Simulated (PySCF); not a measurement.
# C3HN3Si: core binding energies at several levels of theory, part 2 of 3

PySCF 2.14.0. Atoms count from 0. Earlier steps stand in the parts before.

### 6 Core holes by ΔSCF: PBE, X2C

Job settings and geometry (Å):

```
{"job": {"kind": "xps", "xc": "PBE"}, "charge": 0, "multiplicity": 1}
N     -0.035988     2.805098    -0.619965
C     -0.011756     1.717236    -0.221621
Si     0.040182     0.001594     0.444093
C      1.477634    -0.857638    -0.320786
N      2.391267    -1.400868    -0.782246
C     -1.494564    -0.870285    -0.081778
N     -2.464510    -1.425317    -0.388352
H      0.156876     0.013714     1.917079
```

Level: delta-SCF UKS PBE, pcX-2 on the ionised atom, pcseg-1 elsewhere, spin-free X2C.

What it wrote:

```text
ground state, core basis on atom 0 (N), 138 functions
  cycle   1  E = -568.72292861  |g| = 5.64e-01
  cycle   2  E = -567.82862761  |g| = 1.98e+00
  cycle   3  E = -568.79773802  |g| = 2.26e-01
  cycle   4  E = -568.80937995  |g| = 5.07e-02
  cycle   5  E = -568.80925183  |g| = 5.86e-02
  cycle   6  E = -568.81001291  |g| = 3.95e-03
  cycle   7  E = -568.81001845  |g| = 9.51e-04
  cycle   8  E = -568.81001934  |g| = 2.77e-04
  E(ground) = -568.80988198 Eh
hole in N 1s of atom 0
  cycle   1  E = -553.20505644  |g| = 1.86e+00
  cycle   2  E = -547.31940894  |g| = 3.14e+00
  cycle   3  E = -551.81446242  |g| = 1.96e+00
  cycle   4  E = -553.37138496  |g| = 1.10e+00
  cycle   5  E = -553.82108401  |g| = 3.84e-01
  cycle   6  E = -553.87208205  |g| = 2.56e-01
  cycle   7  E = -553.89825650  |g| = 7.79e-02
  cycle   8  E = -553.90067791  |g| = 1.85e-02
  cycle   9  E = -553.90066727  |g| = 2.06e-02
  cycle  10  E = -553.90084763  |g| = 6.30e-03
  cycle  11  E = -553.90086968  |g| = 1.03e-03
  cycle  12  E = -553.90087010  |g| = 4.36e-04
  E(ion) = -553.90069309 Eh   <S^2> = 0.7776   hole on atom = 1.000   binding energy = 405.700 eV
ground state, core basis on atom 1 (C), 138 functions
  cycle   1  E = -568.80168956  |g| = 8.95e-02
  cycle   2  E = -568.79314352  |g| = 2.04e-01
  cycle   3  E = -568.80153958  |g| = 5.97e-02
  cycle   4  E = -568.80202832  |g| = 3.72e-02
  cycle   5  E = -568.80233767  |g| = 2.71e-03
  cycle   6  E = -568.80233888  |g| = 3.31e-04
  E(ground) = -568.80202045 Eh
hole in C 1s of atom 1
  cycle   1  E = -557.52250868  |g| = 1.52e+00
  cycle   2  E = -550.18054616  |g| = 3.20e+00
  cycle   3  E = -553.06058419  |g| = 2.24e+00
  cycle   4  E = -557.68677823  |g| = 9.45e-01
  cycle   5  E = -557.83851637  |g| = 7.22e-01
  cycle   6  E = -554.77096839  |g| = 1.94e+00
  cycle   7  E = -557.86342402  |g| = 5.32e-01
  cycle   8  E = -558.04833809  |g| = 1.72e-01
  cycle   9  E = -558.05319042  |g| = 1.54e-01
  cycle  10  E = -558.06460890  |g| = 4.82e-02
  cycle  11  E = -558.06570783  |g| = 2.27e-02
  cycle  12  E = -558.06598894  |g| = 6.33e-03
  cycle  13  E = -558.06600842  |g| = 1.54e-03
  cycle  14  E = -558.06600971  |g| = 4.13e-04
  E(ion) = -558.06570512 Eh   <S^2> = 0.7775   hole on atom = 1.000   binding energy = 292.150 eV
ground state, core basis on atom 2 (Si), 149 functions
  cycle   1  E = -568.86725107  |g| = 2.70e-01
  cycle   2  E = -568.86523972  |g| = 1.09e-01
  cycle   3  E = -568.84706453  |g| = 3.01e-01
  cycle   4  E = -568.86748103  |g| = 3.51e-02
  cycle   5  E = -568.86759559  |g| = 2.30e-02
  cycle   6  E = -568.86771215  |g| = 2.58e-03
  cycle   7  E = -568.86771505  |g| = 2.85e-04
  E(ground) = -568.86742408 Eh
hole in Si 1s of atom 2
  cycle   1  E = -499.92178816  |g| = 4.42e+00
  cycle   2  E = -496.81296077  |g| = 3.57e+00
  cycle   3  E = -495.28347078  |g| = 3.20e+00
  cycle   4  E = -500.53215198  |g| = 1.04e+00
  cycle   5  E = -500.83641424  |g| = 5.59e-01
  cycle   6  E = -500.98780472  |g| = 1.78e-01
  cycle   7  E = -501.00204406  |g| = 3.99e-02
  cycle   8  E = -501.00246768  |g| = 2.95e-02
  cycle   9  E = -501.00277206  |g| = 1.51e-02
  cycle  10  E = -501.00287627  |g| = 2.70e-03
  cycle  11  E = -501.00288003  |g| = 3.20e-04
  E(ion) = -501.00260518 Eh   <S^2> = 0.7513   hole on atom = 1.000   binding energy = 1846.696 eV
hole in Si 2p of atom 2
  cycle   1  E = -564.51277972  |g| = 1.24e+00
  cycle   2  E = -562.42124987  |g| = 2.38e+00
  cycle   3  E = -563.75940032  |g| = 1.54e+00
  cycle   4  E = -564.78536419  |g| = 3.64e-01
  cycle   5  E = -564.82854501  |g| = 1.51e-01
  cycle   6  E = -564.84085046  |g| = 4.07e-02
  cycle   7  E = -564.84166214  |g| = 9.85e-03
  cycle   8  E = -564.84170139  |g| = 3.45e-03
  cycle   9  E = -564.84170203  |g| = 2.93e-03
  cycle  10  E = -564.84170666  |g| = 2.40e-04
  E(ion) = -564.84142283 Eh   <S^2> = 0.7516   hole on atom = 1.002   binding energy = 109.553 eV
  2p3/2 = 109.384 eV   2p1/2 = 110.010 eV
```

Wall time 11 s (1 thread of Arm Neoverse V1, shared host); peak memory 0.52 GiB.

Binding energies by hole, beside the orbital energy of the ground state; the difference holds orbital relaxation and, for a density functional, its self-interaction error:

```csv
hole,stands for,environment,ΔSCF (eV; 2p as the shell's mean),−ε (eV),⟨S²⟩
N1s on N0,"N0, N4, N6",nitrile nitrogen,405.70,382.2,0.778
C1s on C1,"C1, C3, C5",nitrile carbon,292.15,271.0,0.777
Si1s on Si2,Si2,"silicon bonded to 3 C, H",1846.70,1786.8,0.751
Si2p on Si2,Si2,"silicon bonded to 3 C, H",109.59,97.3,0.752
```

Each hole run stands for the others of its class of like atoms.

With the spin-orbit splitting: Si2 2p3/2 109.38, 2p1/2 110.01 eV. The table gives each 2p level as the mean over the whole 2p shell (two parts 2p3/2, one part 2p1/2), which differs a little from the single hole in the log.

### 7 Core holes by ΔSCF: HF, X2C

The job, as its differences from that of step 6:

```diff
@@ -1,2 +1,2 @@
-{"job": {"kind": "xps", "xc": "PBE"}, "charge": 0, "multiplicity": 1}
+{"job": {"kind": "xps", "xc": "HF"}, "charge": 0, "multiplicity": 1}
 N     -0.035988     2.805098    -0.619965
```

With the program's defaults for keys left out, this is: delta-SCF UKS HF, pcX-2 on the ionised atom, pcseg-1 elsewhere, spin-free X2C.

What it wrote:

```text
ground state, core basis on atom 0 (N), 138 functions
  cycle   1  E = -566.86343628  |g| = 8.02e-01
  cycle   2  E = -566.92060086  |g| = 8.49e-01
  cycle   3  E = -567.07672385  |g| = 8.55e-02
  cycle   4  E = -567.08035987  |g| = 2.81e-02
  cycle   5  E = -567.08072721  |g| = 7.05e-03
  cycle   6  E = -567.08074519  |g| = 3.06e-03
  cycle   7  E = -567.08074740  |g| = 1.26e-03
  cycle   8  E = -567.08074776  |g| = 2.24e-04
  E(ground) = -567.08074776 Eh
hole in N 1s of atom 0
  cycle   1  E = -551.43493922  |g| = 1.82e+00
  cycle   2  E = -551.67738878  |g| = 1.25e+00
  cycle   3  E = -552.11140019  |g| = 2.37e-01
  cycle   4  E = -552.13250164  |g| = 6.57e-02
  cycle   5  E = -552.13512725  |g| = 3.46e-02
  cycle   6  E = -552.13647681  |g| = 2.74e-02
  cycle   7  E = -552.13923617  |g| = 2.27e-02
  cycle   8  E = -552.14357361  |g| = 1.55e-02
  cycle   9  E = -552.14443779  |g| = 3.09e-03
  cycle  10  E = -552.14444319  |g| = 1.79e-03
  cycle  11  E = -552.14444922  |g| = 9.43e-04
  cycle  12  E = -552.14445056  |g| = 4.37e-04
  E(ion) = -552.14445056 Eh   <S^2> = 1.0765   hole on atom = 1.000   binding energy = 406.437 eV
ground state, core basis on atom 1 (C), 138 functions
  cycle   1  E = -567.07343071  |g| = 3.42e-02
  cycle   2  E = -567.07351907  |g| = 2.11e-02
  cycle   3  E = -567.07360521  |g| = 6.69e-03
  cycle   4  E = -567.07361467  |g| = 9.91e-04
  cycle   5  E = -567.07361487  |g| = 3.19e-04
  E(ground) = -567.07361487 Eh
hole in C 1s of atom 1
  cycle   1  E = -555.76383738  |g| = 1.49e+00
  cycle   2  E = -555.97103890  |g| = 9.70e-01
  cycle   3  E = -556.25908187  |g| = 3.10e-01
  cycle   4  E = -556.29620889  |g| = 6.11e-02
  cycle   5  E = -556.29885854  |g| = 3.26e-02
  cycle   6  E = -556.30017823  |g| = 2.85e-02
  cycle   7  E = -556.30258803  |g| = 2.76e-02
  cycle   8  E = -556.30580329  |g| = 2.70e-02
  cycle   9  E = -556.29652133  |g| = 9.38e-02
  cycle  10  E = -556.31557903  |g| = 1.22e-02
  cycle  11  E = -556.31660768  |g| = 2.97e-03
  cycle  12  E = -556.31664659  |g| = 1.47e-03
  cycle  13  E = -556.31665491  |g| = 6.14e-04
  cycle  14  E = -556.31665624  |g| = 4.95e-04
  E(ion) = -556.31665624 Eh   <S^2> = 1.3251   hole on atom = 1.000   binding energy = 292.712 eV
ground state, core basis on atom 2 (Si), 149 functions
  cycle   1  E = -567.13797037  |g| = 7.43e-02
  cycle   2  E = -567.13822210  |g| = 1.04e-02
  cycle   3  E = -567.13823588  |g| = 7.54e-03
  cycle   4  E = -567.13824778  |g| = 1.58e-03
  cycle   5  E = -567.13824858  |g| = 5.45e-04
  cycle   6  E = -567.13824868  |g| = 2.20e-04
  E(ground) = -567.13824868 Eh
hole in Si 1s of atom 2
  cycle   1  E = -498.04932796  |g| = 4.32e+00
  cycle   2  E = -498.92546971  |g| = 1.05e+00
  cycle   3  E = -499.03978499  |g| = 3.37e-01
  cycle   4  E = -499.08077701  |g| = 1.43e-01
  cycle   5  E = -499.08984891  |g| = 1.10e-02
  cycle   6  E = -499.08994056  |g| = 4.01e-03
  cycle   7  E = -499.08996380  |g| = 1.86e-03
  cycle   8  E = -499.08997390  |g| = 1.36e-03
  cycle   9  E = -499.08998261  |g| = 1.22e-03
  cycle  10  E = -499.08998836  |g| = 1.21e-03
[... 30 cycles left out ...]
  cycle  41  E = -499.08988727  |g| = 2.75e-03
  cycle  42  E = -499.08984264  |g| = 2.73e-03
  cycle  43  E = -499.08990362  |g| = 2.93e-03
  cycle  44  E = -499.08988054  |g| = 2.97e-03
  cycle  45  E = -499.08994088  |g| = 3.26e-03
  cycle  46  E = -499.08993662  |g| = 3.25e-03
  cycle  47  E = -499.09016298  |g| = 4.97e-03
  cycle  48  E = -499.08942999  |g| = 4.80e-03
  cycle  49  E = -499.08957132  |g| = 3.90e-03
  cycle  50  E = -499.08957627  |g| = 3.92e-03
hole again with damping 0.5
  cycle   1  E = -498.04932796  |g| = 4.32e+00
  cycle   2  E = -498.92546971  |g| = 1.05e+00
  cycle   3  E = -499.07953014  |g| = 3.52e-01
  cycle   4  E = -499.08828799  |g| = 1.34e-01
  cycle   5  E = -499.08951271  |g| = 5.44e-02
  cycle   6  E = -499.08989033  |g| = 8.21e-03
  cycle   7  E = -499.08993852  |g| = 5.74e-03
  cycle   8  E = -499.08995762  |g| = 2.76e-03
  cycle   9  E = -499.08997078  |g| = 1.51e-03
  cycle  10  E = -499.08998000  |g| = 1.25e-03
[... 60 cycles left out ...]
  cycle  71  E = -499.08952092  |g| = 2.62e-03
  cycle  72  E = -499.08958292  |g| = 2.49e-03
  cycle  73  E = -499.08966364  |g| = 2.44e-03
  cycle  74  E = -499.08966764  |g| = 2.45e-03
  cycle  75  E = -499.08974553  |g| = 2.61e-03
  cycle  76  E = -499.08974005  |g| = 2.56e-03
  cycle  77  E = -499.08972845  |g| = 2.53e-03
  cycle  78  E = -499.08966270  |g| = 2.27e-03
  cycle  79  E = -499.08966618  |g| = 2.21e-03
  cycle  80  E = -499.08962946  |g| = 2.29e-03
hole again, all orbitals by overlap
  cycle   1  E = -498.04932796  |g| = 4.32e+00
  cycle   2  E = -498.92546971  |g| = 1.05e+00
  cycle   3  E = -499.07953014  |g| = 3.52e-01
  cycle   4  E = -499.08828799  |g| = 1.34e-01
  cycle   5  E = -499.08951271  |g| = 5.44e-02
  cycle   6  E = -499.08989033  |g| = 8.21e-03
  cycle   7  E = -499.08993852  |g| = 5.74e-03
  cycle   8  E = -499.08995762  |g| = 2.76e-03
  cycle   9  E = -499.08997078  |g| = 1.51e-03
  cycle  10  E = -499.08998000  |g| = 1.25e-03
[... 60 cycles left out ...]
  cycle  71  E = -499.08952092  |g| = 2.62e-03
  cycle  72  E = -499.08958292  |g| = 2.49e-03
  cycle  73  E = -499.08966364  |g| = 2.44e-03
  cycle  74  E = -499.08966764  |g| = 2.45e-03
  cycle  75  E = -499.08974553  |g| = 2.61e-03
  cycle  76  E = -499.08974005  |g| = 2.56e-03
  cycle  77  E = -499.08972845  |g| = 2.53e-03
  cycle  78  E = -499.08966270  |g| = 2.27e-03
  cycle  79  E = -499.08966618  |g| = 2.21e-03
  cycle  80  E = -499.08962946  |g| = 2.29e-03
  E(ion) = -499.08962946 Eh   <S^2> = 0.7917   hole on atom = 1.000   binding energy = 1851.697 eV
hole in Si 2p of atom 2
  cycle   1  E = -562.76523073  |g| = 1.21e+00
  cycle   2  E = -562.99280148  |g| = 5.14e-01
  cycle   3  E = -563.05763385  |g| = 2.26e-01
  cycle   4  E = -563.07928508  |g| = 3.11e-02
  cycle   5  E = -563.07989823  |g| = 8.43e-03
  cycle   6  E = -563.07998697  |g| = 4.29e-03
  cycle   7  E = -563.08002727  |g| = 2.09e-03
  cycle   8  E = -563.08004148  |g| = 1.22e-03
  cycle   9  E = -563.08004702  |g| = 1.09e-03
  cycle  10  E = -563.08005098  |g| = 1.08e-03
[... 30 cycles left out ...]
  cycle  41  E = -563.08007055  |g| = 2.71e-03
  cycle  42  E = -563.07991611  |g| = 2.73e-03
  cycle  43  E = -563.07989250  |g| = 2.70e-03
  cycle  44  E = -563.07982185  |g| = 2.69e-03
  cycle  45  E = -563.07973524  |g| = 2.74e-03
  cycle  46  E = -563.07998979  |g| = 2.43e-03
  cycle  47  E = -563.08009172  |g| = 2.73e-03
  cycle  48  E = -563.08006467  |g| = 3.51e-03
  cycle  49  E = -563.08008724  |g| = 3.70e-03
  cycle  50  E = -563.07994850  |g| = 3.49e-03
hole again with damping 0.5
  cycle   1  E = -562.76523073  |g| = 1.21e+00
  cycle   2  E = -562.99280148  |g| = 5.14e-01
  cycle   3  E = -563.07629937  |g| = 1.40e-01
  cycle   4  E = -563.07914996  |g| = 5.40e-02
  cycle   5  E = -563.07963655  |g| = 2.48e-02
  cycle   6  E = -563.07990308  |g| = 8.32e-03
  cycle   7  E = -563.07997584  |g| = 7.20e-03
  cycle   8  E = -563.08001543  |g| = 2.87e-03
  cycle   9  E = -563.08003797  |g| = 1.44e-03
  cycle  10  E = -563.08004571  |g| = 1.11e-03
[... 60 cycles left out ...]
  cycle  71  E = -563.07779247  |g| = 1.25e-02
  cycle  72  E = -563.07977051  |g| = 1.53e-03
  cycle  73  E = -563.07982383  |g| = 1.59e-03
  cycle  74  E = -563.07973640  |g| = 1.69e-03
  cycle  75  E = -563.07997337  |g| = 1.88e-03
  cycle  76  E = -563.07999654  |g| = 1.99e-03
  cycle  77  E = -563.07996200  |g| = 1.86e-03
  cycle  78  E = -563.07998878  |g| = 2.12e-03
  cycle  79  E = -563.08009383  |g| = 2.65e-03
  cycle  80  E = -563.08008194  |g| = 2.48e-03
hole again, all orbitals by overlap
  cycle   1  E = -562.76523073  |g| = 1.21e+00
  cycle   2  E = -562.99280148  |g| = 5.14e-01
  cycle   3  E = -563.07629937  |g| = 1.40e-01
  cycle   4  E = -563.07914996  |g| = 5.40e-02
  cycle   5  E = -563.07963655  |g| = 2.48e-02
  cycle   6  E = -563.07990308  |g| = 8.32e-03
  cycle   7  E = -563.07997584  |g| = 7.20e-03
  cycle   8  E = -563.08001543  |g| = 2.87e-03
  cycle   9  E = -563.08003797  |g| = 1.44e-03
  cycle  10  E = -563.08004571  |g| = 1.11e-03
[... 60 cycles left out ...]
  cycle  71  E = -563.07779247  |g| = 1.25e-02
  cycle  72  E = -563.07977051  |g| = 1.53e-03
  cycle  73  E = -563.07982383  |g| = 1.59e-03
  cycle  74  E = -563.07973640  |g| = 1.69e-03
  cycle  75  E = -563.07997337  |g| = 1.88e-03
  cycle  76  E = -563.07999654  |g| = 1.99e-03
  cycle  77  E = -563.07996200  |g| = 1.86e-03
  cycle  78  E = -563.07998878  |g| = 2.12e-03
  cycle  79  E = -563.08009383  |g| = 2.65e-03
  cycle  80  E = -563.08008194  |g| = 2.48e-03
  E(ion) = -563.08008194 Eh   <S^2> = 0.7604   hole on atom = 1.002   binding energy = 110.428 eV
  2p3/2 = 110.245 eV   2p1/2 = 110.841 eV
```

It took 1.7 min on 1 thread of Arm Neoverse V1, shared host; peak memory 0.52 GiB.

**What went wrong.** The run did not converge. Numbers from the part that failed are no properties of the molecule.

### 8 Core holes by ΔSCF: SCAN, X2C

The job, as its differences from that of step 7:

```diff
@@ -1,2 +1,2 @@
-{"job": {"kind": "xps", "xc": "HF"}, "charge": 0, "multiplicity": 1}
+{"job": {"kind": "xps", "basis": "pcX-1"}, "charge": 0, "multiplicity": 1}
 N     -0.035988     2.805098    -0.619965
```

With the program's defaults for keys left out, this is: delta-SCF UKS SCAN, pcX-1 on the ionised atom, pcseg-1 elsewhere, spin-free X2C.

What it wrote:

```text
ground state, core basis on atom 0 (N), 117 functions
  cycle   1  E = -569.01494526  |g| = 5.57e-01
  cycle   2  E = -568.29349190  |g| = 1.78e+00
  cycle   3  E = -569.09373636  |g| = 1.81e-01
  cycle   4  E = -569.10160342  |g| = 3.55e-02
  cycle   5  E = -569.10173449  |g| = 2.83e-02
  cycle   6  E = -569.10190886  |g| = 6.68e-03
  cycle   7  E = -569.10191676  |g| = 1.29e-03
  cycle   8  E = -569.10191774  |g| = 1.93e-04
  E(ground) = -569.14273688 Eh
hole in N 1s of atom 0
  cycle   1  E = -553.45916825  |g| = 1.83e+00
  cycle   2  E = -548.32529995  |g| = 2.86e+00
  cycle   3  E = -552.51170590  |g| = 1.68e+00
  cycle   4  E = -553.75316660  |g| = 9.38e-01
  cycle   5  E = -554.05598898  |g| = 4.42e-01
  cycle   6  E = -554.12483896  |g| = 2.62e-01
  cycle   7  E = -554.15354044  |g| = 5.52e-02
  cycle   8  E = -554.15508985  |g| = 1.64e-02
  cycle   9  E = -554.15515198  |g| = 1.97e-02
  cycle  10  E = -554.15537578  |g| = 7.76e-03
  cycle  11  E = -554.15544826  |g| = 3.36e-03
  cycle  12  E = -554.15546650  |g| = 1.24e-03
  cycle  13  E = -554.15546820  |g| = 4.10e-04
  E(ion) = -554.19663885 Eh   <S^2> = 0.8308   hole on atom = 1.000   binding energy = 406.704 eV
ground state, core basis on atom 1 (C), 117 functions
  cycle   1  E = -569.09741873  |g| = 7.50e-02
  cycle   2  E = -569.08633546  |g| = 2.31e-01
  cycle   3  E = -569.09850841  |g| = 1.84e-02
  cycle   4  E = -569.09853677  |g| = 1.62e-02
  cycle   5  E = -569.09859455  |g| = 3.63e-03
  cycle   6  E = -569.09859556  |g| = 4.20e-04
  E(ground) = -569.14273051 Eh
hole in C 1s of atom 1
  cycle   1  E = -557.78272214  |g| = 1.50e+00
  cycle   2  E = -551.22035837  |g| = 2.93e+00
  cycle   3  E = -553.53915603  |g| = 2.12e+00
  cycle   4  E = -558.04342613  |g| = 8.03e-01
  cycle   5  E = -558.10960075  |g| = 6.93e-01
  cycle   6  E = -558.24788798  |g| = 3.46e-01
  cycle   7  E = -558.32649837  |g| = 4.12e-02
  cycle   8  E = -558.32739017  |g| = 2.29e-02
  cycle   9  E = -558.32754738  |g| = 2.29e-02
  cycle  10  E = -558.32781990  |g| = 7.98e-03
  cycle  11  E = -558.32791990  |g| = 3.98e-03
  cycle  12  E = -558.32797612  |g| = 1.91e-03
  cycle  13  E = -558.32798386  |g| = 5.72e-04
  cycle  14  E = -558.32798396  |g| = 2.45e-04
  E(ion) = -558.37043457 Eh   <S^2> = 0.8282   hole on atom = 1.000   binding energy = 293.129 eV
ground state, core basis on atom 2 (Si), 129 functions
  cycle   1  E = -569.19697197  |g| = 1.87e-01
  cycle   2  E = -569.19262380  |g| = 1.49e-01
  cycle   3  E = -569.18504691  |g| = 2.32e-01
  cycle   4  E = -569.19744807  |g| = 2.80e-02
  cycle   5  E = -569.19754421  |g| = 1.94e-02
  cycle   6  E = -569.19763092  |g| = 2.08e-03
  cycle   7  E = -569.19763382  |g| = 2.68e-04
  E(ground) = -569.19793043 Eh
hole in Si 1s of atom 2
  cycle   1  E = -500.14030924  |g| = 4.35e+00
  cycle   2  E = -498.75916466  |g| = 2.79e+00
  cycle   3  E = -497.26708900  |g| = 2.68e+00
  cycle   4  E = -500.96686576  |g| = 7.04e-01
  cycle   5  E = -501.14028342  |g| = 2.91e-01
  cycle   6  E = -501.18648946  |g| = 6.57e-02
  cycle   7  E = -501.18850963  |g| = 1.36e-02
  cycle   8  E = -501.18854321  |g| = 1.28e-02
  cycle   9  E = -501.18861268  |g| = 4.41e-03
  cycle  10  E = -501.18862304  |g| = 1.08e-03
  cycle  11  E = -501.18862385  |g| = 2.80e-04
  E(ion) = -501.19803307 Eh   <S^2> = 0.7523   hole on atom = 1.000   binding energy = 1850.371 eV
hole in Si 2p of atom 2
  cycle   1  E = -564.80104304  |g| = 1.23e+00
  cycle   2  E = -563.63649439  |g| = 1.82e+00
  cycle   3  E = -564.19678011  |g| = 1.39e+00
  cycle   4  E = -565.09960868  |g| = 2.06e-01
  cycle   5  E = -565.11427336  |g| = 9.09e-02
  cycle   6  E = -565.11896449  |g| = 2.13e-02
  cycle   7  E = -565.11919279  |g| = 4.95e-03
  cycle   8  E = -565.11918422  |g| = 6.47e-03
  cycle   9  E = -565.11920420  |g| = 7.55e-04
  cycle  10  E = -565.11920485  |g| = 2.23e-04
  E(ion) = -565.13132578 Eh   <S^2> = 0.7517   hole on atom = 1.003   binding energy = 110.658 eV
  2p3/2 = 110.483 eV   2p1/2 = 111.106 eV
```

Run time: 14 s. Hardware: 1 thread of Arm Neoverse V1, shared host; peak memory 0.52 GiB.

Binding energies by hole, beside the orbital energy of the ground state; the difference holds orbital relaxation and, for a density functional, its self-interaction error:

```csv
hole,stands for,environment,ΔSCF (eV; 2p as the shell's mean),−ε (eV),⟨S²⟩
N1s on N0,"N0, N4, N6",nitrile nitrogen,406.70,387.5,0.831
C1s on C1,"C1, C3, C5",nitrile carbon,293.13,275.5,0.828
Si1s on Si2,Si2,"silicon bonded to 3 C, H",1850.37,1797.0,0.752
Si2p on Si2,Si2,"silicon bonded to 3 C, H",110.69,99.7,0.752
```

Each hole run stands for the others of its class of like atoms.

With the spin-orbit splitting: Si2 2p3/2 110.48, 2p1/2 111.11 eV. The table gives each 2p level as the mean over the whole 2p shell (two parts 2p3/2, one part 2p1/2), which differs a little from the single hole in the log.

(Part 2 of 3 ends here.)
